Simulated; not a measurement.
AlBr3, SMILES [Br][Al]([Br])[Br], a polarisability from point charges

Computed with the Python package of the program (0.2.0).

`albr3.xyz`
```text
4

Br    0.87470    0.45460    2.17250
Al   -0.00800   -0.00880   -0.00570
Br   -0.13640   -2.25860   -0.75540
Br   -0.67470    1.75250   -1.43170
```

`run_field.py`
```python
import warnings

import dft as az
import numpy as np


def main() -> None:
    warnings.simplefilter("ignore", az.DeckWarning)

    system = az.Crystal.molecule_from_extxyz("albr3.xyz")

    calc = system.calculation()
    calc = calc.basis(gaussian="def2-SVPD").functional("CAM-B3LYP")
    calc = calc.forces()
    centre = np.mean([site.position_ang for site in system.cartesian_sites], axis=0)
    field = 2 * 14.399645 * 3.0 / 25.0 ** 2


    def dipole(axis, sign):
        arm = 25.0 * np.eye(3)[axis]
        pair = [{"charge": sign * 3.0, "position_ang": (centre - arm).tolist()}, {"charge": -sign * 3.0, "position_ang": (centre + arm).tolist()}]
        deck = calc.input().set(az.key.basis.gaussian.point_charges, pair)
        return np.array(az.Session.from_dict(deck).plan().execute().report["charge_distribution"]["dipole_moment_e_ang"])


    print(f"field {field:.4f} V/A")
    alpha = np.array([(dipole(axis, 1) - dipole(axis, -1)) / (2 * field) * 14.399645 for axis in range(3)])
    print("polarisability tensor (A^3)")
    print(np.array2string(alpha, precision=3, suppress_small=True))
    print(f"mean {np.trace(alpha) / 3:.3f} A^3 = {np.trace(alpha) / 3 / 0.14818471:.2f} bohr^3")


if __name__ == "__main__":
    main()
```

Running `python run_field.py` prints:
```text
field 0.1382 V/A
polarisability tensor (A^3)
[[11.148 -0.284  1.834]
 [-0.29  15.884  0.137]
 [ 1.87   0.136 15.217]]
mean 14.083 A^3 = 95.04 bohr^3
```

The geometry is a force-field or estimated start, not a minimum of this method, and the basis set is short of its limit. The field of two point charges is only nearly even. Finished in 29 s on 1 thread of AMD EPYC 9B45 (Zen 5) (shared host), peak memory 0.62 GiB.
